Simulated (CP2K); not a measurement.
# C2H7Al2Cl (SMILES [CH3][Al]([AlH2])[CH2]Cl) at GFN2-xTB

What is the vertical electron affinity of C2H7Al2Cl at GFN2-xTB? 

The results are computed with CP2K 2026.2.

2 further runs of the same task are left out: 2 set aside as unsound or not needed.

### Step 1. The molecule

C2H7Al2Cl: 12 atoms, total charge 0, spin state singlet. As SMILES, `[CH3][Al]([AlH2])[CH2]Cl`. Geometry: a rough force-field guess. This is one conformer, not always the lowest.

Bond lengths: C1–Al2 1.946 Å, Al2–Al3 2.467 Å, Al2–C4 1.992 Å, C4–Cl5 1.780 Å, C1–H6 1.186 Å, C1–H7 1.105 Å, C1–H8 1.069 Å, Al3–H9 1.634 Å, Al3–H10 1.608 Å, C4–H11 1.057 Å, C4–H12 1.158 Å. Some angles: C1–Al2–Al3 120.3°, C1–Al2–C4 121.7°, Al3–Al2–C4 118.1°, Al2–C4–Cl5 110.1°, Al2–C1–H6 108.8°, Al2–C1–H7 111.6°, Al2–C1–H8 111.1°, Al2–Al3–H9 120.9°, Al2–Al3–H10 120.3°, Al2–C4–H11 111.1°.

### Step 2. Energy and gradient at GFN2-xTB

Contents of molecule.xyz:

```xyz
12

C     -1.654100     0.232700     1.074000
Al    -0.016200    -0.021200     0.053900
Al     1.714300     1.736100     0.023500
C      0.338700    -1.703400    -0.952100
Cl     0.502400    -1.354600    -2.689600
H     -2.216900     1.191600     0.661700
H     -1.442700     0.432700     2.139900
H     -2.321800    -0.591200     0.941000
H      1.526800     3.114800     0.880500
H      3.100400     1.497800    -0.756400
H      1.151900    -2.233000    -0.533000
H     -0.605800    -2.357400    -0.809300
```

Contents of run.py:

```python
import numpy as np
from ase.io import read
from ase.calculators.cp2k import CP2K

atoms = read("molecule.xyz")
atoms.set_cell([21.4, 21.5, 20.8])
atoms.center()
inp = """
&FORCE_EVAL
 METHOD QUICKSTEP
 &DFT
  &QS
   METHOD XTB
   EPS_DEFAULT 1.0E-10
   &XTB
    GFN_TYPE TBLITE
    &TBLITE
     METHOD GFN2
    &END TBLITE
    CHECK_ATOMIC_CHARGES F
   &END XTB
  &END QS
  &POISSON
   PERIODIC NONE
   POISSON_SOLVER ANALYTIC
  &END POISSON
  &SCF
   SCF_GUESS ATOMIC
   EPS_SCF 1.0E-06
   MAX_SCF 150
   ADDED_MOS 4
   &DIAGONALIZATION
    ALGORITHM STANDARD
   &END DIAGONALIZATION
   &MIXING
    METHOD DIRECT_P_MIXING
    ALPHA 0.4
   &END MIXING
  &END SCF
  &PRINT
   &MOMENTS
    PERIODIC F
    REFERENCE COM
    MAX_MOMENT 1
   &END MOMENTS
   &MO ON
    ENERGIES T
    OCCUPATION_NUMBERS T
    NDIGITS 6
    &EACH
     QS_SCF 0
    &END EACH
    ADD_LAST NUMERIC
   &END MO
   &HIRSHFELD OFF
   &END HIRSHFELD
  &END PRINT
 &END DFT
 ! atoms, cell and kinds
 &SUBSYS
 &END SUBSYS
&END FORCE_EVAL
"""
calc = CP2K(command="cp2k.psmp -s", label="mol", inp=inp, basis_set=None, basis_set_file=None, potential_file=None, pseudo_potential=None, xc=None, cutoff=None, max_scf=None, charge=None, uks=False,
            force_eval_method=None, print_level="LOW", poisson_solver=None, stress_tensor=False)
atoms.calc = calc
print("E / eV:", round(atoms.get_potential_energy(), 6))
forces = atoms.get_forces()
print(np.array2string(forces, precision=5, suppress_small=True))
print("largest force / (eV/A): %.4f" % np.linalg.norm(forces, axis=1).max())
```

On the command line:

```console
$ OMP_NUM_THREADS=1 python run.py
```

Output:

```text
E / eV: -393.216873
[[-0.46979  2.12936 -0.36189]
 [ 0.07456  0.37237 -0.19292]
 [ 0.58028  0.55769  0.05763]
 [-2.35734 -0.09091  0.63519]
 [ 0.22577 -0.01343 -0.18323]
 [ 0.82495 -1.52788  0.77956]
 [-0.37924 -0.14712 -0.29322]
 [-0.72429 -0.51812  0.27221]
 [ 0.11084 -0.31045 -0.28116]
 [-0.12115  0.18282  0.13033]
 [ 1.10425 -1.01559 -0.17846]
 [ 1.13117  0.38127 -0.38404]]
largest force / (eV/A): 2.4431
```

mol.out:

```text
CP2K| version string:                                       CP2K version 2026.2
 CP2K| Input file name                                                   mol.inp

[... 19 lines left out ...]
 *** WARNING in qs_kind_types.F:2330 :: Information provided in the input ***
[... 65 lines left out ...]
  Step     Update method      Time    Convergence         Total energy    Change
[... 26 lines left out ...]
  Repulsive potential energy:                                   0.11837470780370
[... 2 lines left out ...]
  Non-self consistent dispersion energy:                        0.00002336033234
[... 4 lines left out ...]
  Total energy:                                               -14.45045483623032
[... 3 lines left out ...]
 TB_DIPOLE| Ref. Point [Bohr]      20.22175714      19.31105869      18.77269328
[... 2 lines left out ...]
 TB_DIPOLE| Derivative [a.u.]       0.00000000       0.00000000       0.00000000
[... 39 lines left out ...]
 -------------------------------------------------------------------------------
```

It took 0.79 s on 1 thread of Arm Neoverse V2, shared host.

### Step 3. The doublet anion at the same level

molecule.xyz is that of step 2.

Contents of cp2k_ase.py:

```python
import numpy as np
from ase.io import read
from ase.calculators.cp2k import CP2K

atoms = read("molecule.xyz")
atoms.set_cell([21.4, 21.5, 20.8])
atoms.center()
template = """
&FORCE_EVAL
   METHOD QUICKSTEP
   &DFT
      CHARGE -1
      MULTIPLICITY 2
      UKS T
      &QS
         METHOD XTB
         EPS_DEFAULT 1.0E-10
         &XTB
            GFN_TYPE TBLITE
            &TBLITE
               METHOD GFN2
            &END TBLITE
            CHECK_ATOMIC_CHARGES F
         &END XTB
      &END QS
      &POISSON
         PERIODIC NONE
         POISSON_SOLVER ANALYTIC
      &END POISSON
      &SCF
         SCF_GUESS ATOMIC
         EPS_SCF 1.0E-06
         MAX_SCF 150
         ADDED_MOS 4
         &DIAGONALIZATION
            ALGORITHM STANDARD
         &END DIAGONALIZATION
         &MIXING
            METHOD DIRECT_P_MIXING
            ALPHA 0.4
         &END MIXING
         &SMEAR ON
            METHOD FERMI_DIRAC
            ELECTRONIC_TEMPERATURE [K] 300
         &END SMEAR
      &END SCF
      &PRINT
         &MOMENTS
            PERIODIC F
            REFERENCE COM
            MAX_MOMENT 1
         &END MOMENTS
         &MO ON
            ENERGIES T
            OCCUPATION_NUMBERS T
            NDIGITS 6
            &EACH
               QS_SCF 0
            &END EACH
            ADD_LAST NUMERIC
         &END MO
         &HIRSHFELD OFF
         &END HIRSHFELD
      &END PRINT
   &END DFT
   &SUBSYS
   &END SUBSYS
&END FORCE_EVAL
"""
cp2k = CP2K(command="cp2k.psmp -s", label="calc", inp=template, basis_set=None, basis_set_file=None, potential_file=None, pseudo_potential=None, xc=None, cutoff=None, max_scf=None, charge=None, uks=False,
            force_eval_method=None, print_level="LOW", poisson_solver=None, stress_tensor=False)
atoms.calc = cp2k
print("E / eV:", round(atoms.get_potential_energy(), 6))
forces = atoms.get_forces()
print(np.array2string(forces, precision=5, suppress_small=True))
print("largest force / (eV/A): %.4f" % np.linalg.norm(forces, axis=1).max())
```

On the command line:

```console
$ OMP_NUM_THREADS=1 python cp2k_ase.py
```

Output:

```text
E / eV: -397.305512
[[-1.07943  1.95553 -0.26213]
 [ 2.03088  1.92159  0.17015]
 [-0.71358 -0.56507 -0.11262]
 [-2.57788 -0.29945  0.4932 ]
 [ 0.22057 -0.35952 -0.40297]
 [ 0.74355 -1.5327   0.79335]
 [-0.3678  -0.17973 -0.34196]
 [-0.94292 -0.53563  0.39685]
 [ 0.3207  -0.00871 -0.11077]
 [ 0.20191  0.30919  0.13475]
 [ 1.07842 -0.89848 -0.24736]
 [ 1.08557  0.19297 -0.51049]]
largest force / (eV/A): 2.8011
```

calc.out:

```text
CP2K| version string:                                       CP2K version 2026.2
 CP2K| Input file name                                                  calc.inp

[... 19 lines left out ...]
 *** WARNING in qs_kind_types.F:2330 :: Information provided in the input ***
[... 73 lines left out ...]
  Step     Update method      Time    Convergence         Total energy    Change
[... 31 lines left out ...]
  Repulsive potential energy:                                   0.11837470780370
[... 2 lines left out ...]
  Non-self consistent dispersion energy:                        0.00002336033234
[... 4 lines left out ...]
  Total energy:                                               -14.60070955244904
[... 3 lines left out ...]
 TB_DIPOLE| Ref. Point [Bohr]      20.22175714      19.31105869      18.77269328
[... 2 lines left out ...]
 TB_DIPOLE| Derivative [a.u.]       0.00000000       0.00000000       0.00000000
[... 49 lines left out ...]
 -------------------------------------------------------------------------------
```

Run time: 0.83 s. Hardware: 1 thread of Arm Neoverse V2, shared host.

### Step 4. Outcome

Level: GFN2-xTB.

| quantity | value |
| --- | --- |
| singlet C2H7Al2Cl: total energy | -14.45045 Eh |
| singlet C2H7Al2Cl: dipole moment (from atomic charges alone) | 3.02 D |
| singlet C2H7Al2Cl: HOMO energy | -9.47 eV |
| singlet C2H7Al2Cl: LUMO energy | -7.06 eV |
| singlet C2H7Al2Cl: HOMO–LUMO gap | 2.40 eV |
| doublet anion: total energy | -14.60071 Eh |
| doublet anion: HOMO energy (highest over α and β) | -1.39 eV |
| doublet anion: LUMO energy (lowest over α and β) | -1.14 eV |
| vertical electron affinity (to the doublet anion) | 4.089 eV |

In words: At fixed nuclei the extra electron is bound by 4.09 eV (394 kJ/mol). A minimal valence basis can't be trusted even for the sign of an electron affinity. No empirical shift is applied, and without it xTB methods put this difference several eV too high. The dipole (singlet C2H7Al2Cl) comes from point charges on the atoms alone, without atomic dipoles, so it is partial.
